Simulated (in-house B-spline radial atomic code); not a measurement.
# Rg⁹⁸⁺: excited configurations

Aim: the energies of several excited configurations of Rg⁹⁸⁺ above a reference configuration, each from its own self-consistent run.

The numbers are computed with in-house B-spline radial atomic code version 1 (Dirac-Hartree-Fock, average of configuration, Fermi nucleus, basis-set limit), except any that are marked as measured or tabulated.

## 1. What is computed

| Property | Result |
| --- | --- |
| element | roentgenium (Z = 111) |
| charge | +98 |
| electrons | 13 |
| configuration | [Ne] 3s2 3p1 |
| Hamiltonian | Dirac-Coulomb |
| nucleus | Fermi, rms radius 6.052 fm |

The outer shells:

[Ne] 3s2 3p1
```
[Ne] core
3s [↑↓]
3p [↑ ][  ][  ]
```

The boxes draw the filling by Hund's rule, which heavy ions in jj coupling don't follow; these runs average over all states of the configuration.

The configuration is taken from the isoelectronic series, and need not be the lowest at this charge.

Input settings:

```ini
Z = 111
electrons = 13.0
configuration = [Ne] 3s2 3p1
hamiltonian = dirac
method = hf
spin_polarised = False
nucleus = fermi
rms_radius = 6.0522139476378785
mass_number = 282
atomic_mass = 282.169343
speed_of_light = 137.035999084
```

From the earlier run of the reference: total energy -30885.614946 hartree. Levels, eight at most:

| orbital | occupation | energy (eV) | <r> (bohr) |
| --- | --- | --- | --- |
| 1s1/2 | 2 | -199001.0 | 0.009985 |
| 2s1/2 | 2 | -48847.0 | 0.04055 |
| 2p1/2 | 2 | -47917.1 | 0.03158 |
| 2p3/2 | 4 | -37368.8 | 0.04434 |
| 3s1/2 | 2 | -19470.6 | 0.1023 |
| 3p1/2 | 0.333333 | -19170.4 | 0.09405 |
| 3p3/2 | 0.666667 | -16258.7 | 0.1133 |

## 2. Run with [Ne] 3s1 3p1 6f1

Changes to the settings of step 1:

```diff
@@ -2,3 +2,3 @@
 electrons = 13.0
-configuration = [Ne] 3s2 3p1
+configuration = [Ne] 3s1 3p1 6f1
 hamiltonian = dirac
```

Results of the run (chosen fields of its result record, rounded):

```text
status: converged
scf [iteration, energy, orbital gradient]:
  - [1, -30260.9908938, 22.6]
  - [2, -30308.5177075, 0.624]
  - [3, -30308.5600077, 0.301]
  - [4, -30308.5698774, 0.145]
  - [5, -30308.5728759, 0.00516]
  - [6, -30308.5728795, 3.59e-06]
  - [7, -30308.5728795, 2.02e-08]
energy [hartree]: {"total": -30308.5728795, "kinetic": 47118.701723, "nuclear": -78917.8744388, "coulomb": 1743.95154181, "exact_exchange": -253.351705412}
breit [hartree]: {"gaunt": 61.27298, "retardation": -4.924985, "frequency_dependence": -1.94105}
qed [hartree]: {"uehling": -27.85308, "wichmann_kroll": 1.749597}
recoil [hartree]: 0.03770582
orbitals [hartree, bohr; first row names the columns]:
  - ["name", "occ", "eps", "<r>"]
  - ["1s1/2", 2.0, -7323.9118, 0.0099842]
  - ["2s1/2", 2.0, -1803.1153, 0.040553]
  - ["2p1/2", 2.0, -1769.9068, 0.031554]
  - ["2p3/2", 4.0, -1381.4526, 0.044289]
  - ["3s1/2", 1.0, -721.6246, 0.10204]
  - ["3p1/2", 0.33333, -710.03552, 0.093774]
  - ["3p3/2", 0.66667, -602.28301, 0.11297]
  - ["6f5/2", 0.42857, -139.08541, 0.47146]
  - ["6f7/2", 0.57143, -138.00773, 0.4759]
sum_r [bohr^k]: {"-1": 711.7511, "1": 1.023949, "2": 0.2971887}
energy_minus_base [hartree]: 577.042067
```

Wall time 0.42 s (1 thread, shared host).

energy_minus_base is the energy less that of the reference run.

## 3. Run with [Ne] 3s2 4f1

Changes to the settings of step 2:

```diff
@@ -2,3 +2,3 @@
 electrons = 13.0
-configuration = [Ne] 3s1 3p1 6f1
+configuration = [Ne] 3s2 4f1
 hamiltonian = dirac
```

Results of the run:

```text
status: converged
scf [iteration, energy, orbital gradient]:
  - [1, -30516.3583103, 21.2]
  - [2, -30563.8143858, 0.414]
  - [3, -30563.8388845, 0.201]
  - [4, -30563.8446953, 0.0977]
  - [5, -30563.8465007, 0.00288]
  - [6, -30563.8465019, 5.48e-06]
  - [7, -30563.8465019, 2.14e-08]
energy [hartree]: {"total": -30563.8465019, "kinetic": 47625.7364359, "nuclear": -79725.0937627, "coulomb": 1798.18200299, "exact_exchange": -262.671178127}
breit [hartree]: {"gaunt": 61.19756, "retardation": -4.877703, "frequency_dependence": -1.841799}
qed [hartree]: {"uehling": -28.36389, "wichmann_kroll": 1.777311}
recoil [hartree]: 0.03912752
orbitals [hartree, bohr; first row names the columns]:
  - ["name", "occ", "eps", "<r>"]
  - ["1s1/2", 2.0, -7320.1415, 0.0099836]
  - ["2s1/2", 2.0, -1799.7716, 0.040525]
  - ["2p1/2", 2.0, -1765.9798, 0.031558]
  - ["2p3/2", 4.0, -1377.6405, 0.044294]
  - ["3s1/2", 2.0, -717.30443, 0.10216]
  - ["4f5/2", 0.42857, -313.42576, 0.17476]
  - ["4f7/2", 0.57143, -309.84378, 0.1781]
sum_r [bohr^k]: {"-1": 719.0399, "1": 0.7223012, "2": 0.07549459}
energy_minus_base [hartree]: 321.768445
```

Wall time 0.3 s (1 thread, shared host).

## 4. [He] 2s2 2p5 3s2 3p1 6s1

Changes to the settings of step 3:

```diff
@@ -2,3 +2,3 @@
 electrons = 13.0
-configuration = [Ne] 3s2 4f1
+configuration = [He] 2s2 2p5 3s2 3p1 6s1
 hamiltonian = dirac
```

Results of the run:

```text
status: converged
scf [iteration, energy, orbital gradient]:
  - [1, -29494.4936009, 20.6]
  - [2, -29540.9112209, 0.489]
  - [3, -29540.9398819, 0.237]
  - [4, -29540.9466473, 0.115]
  - [5, -29540.9487352, 0.00342]
  - [6, -29540.9487369, 2.3e-06]
  - [7, -29540.9487369, 1.03e-08]
energy [hartree]: {"total": -29540.9487369, "kinetic": 46300.1611698, "nuclear": -77221.4005238, "coulomb": 1614.74412239, "exact_exchange": -234.453505306}
breit [hartree]: {"gaunt": 57.18875, "retardation": -4.507957, "frequency_dependence": -1.609319}
qed [hartree]: {"uehling": -28.32609, "wichmann_kroll": 1.771997}
recoil [hartree]: 0.03921911
orbitals [hartree, bohr; first row names the columns]:
  - ["name", "occ", "eps", "<r>"]
  - ["1s1/2", 2.0, -7341.2064, 0.0099795]
  - ["2s1/2", 2.0, -1812.3653, 0.040427]
  - ["2p1/2", 1.6667, -1781.4993, 0.031454]
  - ["2p3/2", 3.3333, -1391.066, 0.044116]
  - ["3s1/2", 2.0, -724.19865, 0.10173]
  - ["3p1/2", 0.33333, -713.92693, 0.093399]
  - ["3p3/2", 0.66667, -605.28481, 0.11251]
  - ["6s1/2", 1.0, -157.56629, 0.4695]
sum_r [bohr^k]: {"-1": 696.4844, "1": 1.079394, "2": 0.2988527}
energy_minus_base [hartree]: 1344.66621
```

Run time: 0.28 s. Hardware: 1 thread, shared host.

## 5. Configuration [Ne] 3s2 3d1

Changes to the settings of step 4:

```diff
@@ -2,3 +2,3 @@
 electrons = 13.0
-configuration = [He] 2s2 2p5 3s2 3p1 6s1
+configuration = [Ne] 3s2 3d1
 hamiltonian = dirac
```

Results of the run:

```text
status: converged
scf [iteration, energy, orbital gradient]:
  - [1, -30776.9450525, 21.1]
  - [2, -30824.0399646, 0.422]
  - [3, -30824.0685447, 0.204]
  - [4, -30824.0752867, 0.0989]
  - [5, -30824.0773665, 0.0032]
  - [6, -30824.0773682, 4.94e-06]
  - [7, -30824.0773682, 2.8e-08]
energy [hartree]: {"total": -30824.0773682, "kinetic": 47904.895256, "nuclear": -80319.204686, "coulomb": 1855.36503271, "exact_exchange": -265.132970976}
breit [hartree]: {"gaunt": 61.80187, "retardation": -5.013912, "frequency_dependence": -1.853274}
qed [hartree]: {"uehling": -28.35455, "wichmann_kroll": 1.776767}
recoil [hartree]: 0.03871958
orbitals [hartree, bohr; first row names the columns]:
  - ["name", "occ", "eps", "<r>"]
  - ["1s1/2", 2.0, -7314.7162, 0.0099836]
  - ["2s1/2", 2.0, -1794.8775, 0.040545]
  - ["2p1/2", 2.0, -1760.9043, 0.031575]
  - ["2p3/2", 4.0, -1372.9251, 0.044333]
  - ["3s1/2", 2.0, -714.76094, 0.10236]
  - ["3d3/2", 0.4, -583.43467, 0.095473]
  - ["3d5/2", 0.6, -563.75465, 0.10072]
sum_r [bohr^k]: {"-1": 724.392, "1": 0.6448845, "2": 0.05204022}
energy_minus_base [hartree]: 61.5375783
```

Wall time 0.29 s (1 thread, shared host).

## 6. [He] 2s2 2p5 3s2 3p1 6d1

Changes to the settings of step 5:

```diff
@@ -2,3 +2,3 @@
 electrons = 13.0
-configuration = [Ne] 3s2 3d1
+configuration = [He] 2s2 2p5 3s2 3p1 6d1
 hamiltonian = dirac
```

Results of the run:

```text
status: converged
scf [iteration, energy, orbital gradient]:
  - [1, -29478.0322461, 20.6]
  - [2, -29524.5116378, 0.489]
  - [3, -29524.538862, 0.238]
  - [4, -29524.5452986, 0.115]
  - [5, -29524.5472893, 0.00332]
  - [6, -29524.5472908, 2.52e-06]
  - [7, -29524.5472908, 2.13e-08]
energy [hartree]: {"total": -29524.5472908, "kinetic": 46240.6448532, "nuclear": -77144.4479395, "coulomb": 1613.51248987, "exact_exchange": -234.256694382}
breit [hartree]: {"gaunt": 57.12333, "retardation": -4.502553, "frequency_dependence": -1.611905}
qed [hartree]: {"uehling": -28.26505, "wichmann_kroll": 1.76855}
recoil [hartree]: 0.03913594
orbitals [hartree, bohr; first row names the columns]:
  - ["name", "occ", "eps", "<r>"]
  - ["1s1/2", 2.0, -7341.4345, 0.0099794]
  - ["2s1/2", 2.0, -1812.4053, 0.040428]
  - ["2p1/2", 1.6667, -1781.5972, 0.031453]
  - ["2p3/2", 3.3333, -1391.1274, 0.044115]
  - ["3s1/2", 2.0, -724.23238, 0.10174]
  - ["3p1/2", 0.33333, -713.98791, 0.093402]
  - ["3p3/2", 0.66667, -605.34926, 0.11252]
  - ["6d3/2", 0.4, -142.67606, 0.48829]
  - ["6d5/2", 0.6, -140.15745, 0.49786]
sum_r [bohr^k]: {"-1": 695.7892, "1": 1.103939, "2": 0.3278573}
energy_minus_base [hartree]: 1361.06766
```

Run time: 0.45 s. Hardware: 1 thread, shared host.

## 7. All configurations in order

| net move | configuration | energy above the reference (eV) | largest <r> (bohr) |
| --- | --- | --- | --- |
| 3p → 3d | [Ne] 3s2 3d1 | 1674.52 | 0.102 |
| 3p → 4f | [Ne] 3s2 4f1 | 8755.77 | 0.178 |
| 3s → 6f | [Ne] 3s1 3p1 6f1 | 15702.1 | 0.476 |
| 2p → 6s | [He] 2s2 2p5 3s2 3p1 6s1 | 36590.2 | 0.470 |
| 2p → 6d | [He] 2s2 2p5 3s2 3p1 6d1 | 37036.5 | 0.498 |

Quantum defects of the promoted electron, δ = n − ζ/√(−2ε) with ζ = 99 and ε its orbital energy in hartree:

| promotion | δ |
| --- | --- |
| 3p → 4f | 0.033 |
| 3s → 6f | 0.051 |
| 2p → 6s | 0.423 |
| 2p → 6d | 0.108 |

The lowest of them is 3p → 3d at 1674.52 eV and the highest 2p → 6d at 37036.5 eV. Of those tabulated, the defect is largest for 6s (0.42) and least for 4f (0.03); at this charge much of the defect is relativistic. Two partly filled shells share a symmetry and can mix in the average, which may lower the energy, for: 2p → 6s; 2p → 6d. These are averages over configurations, without correlation, not spectroscopic levels.
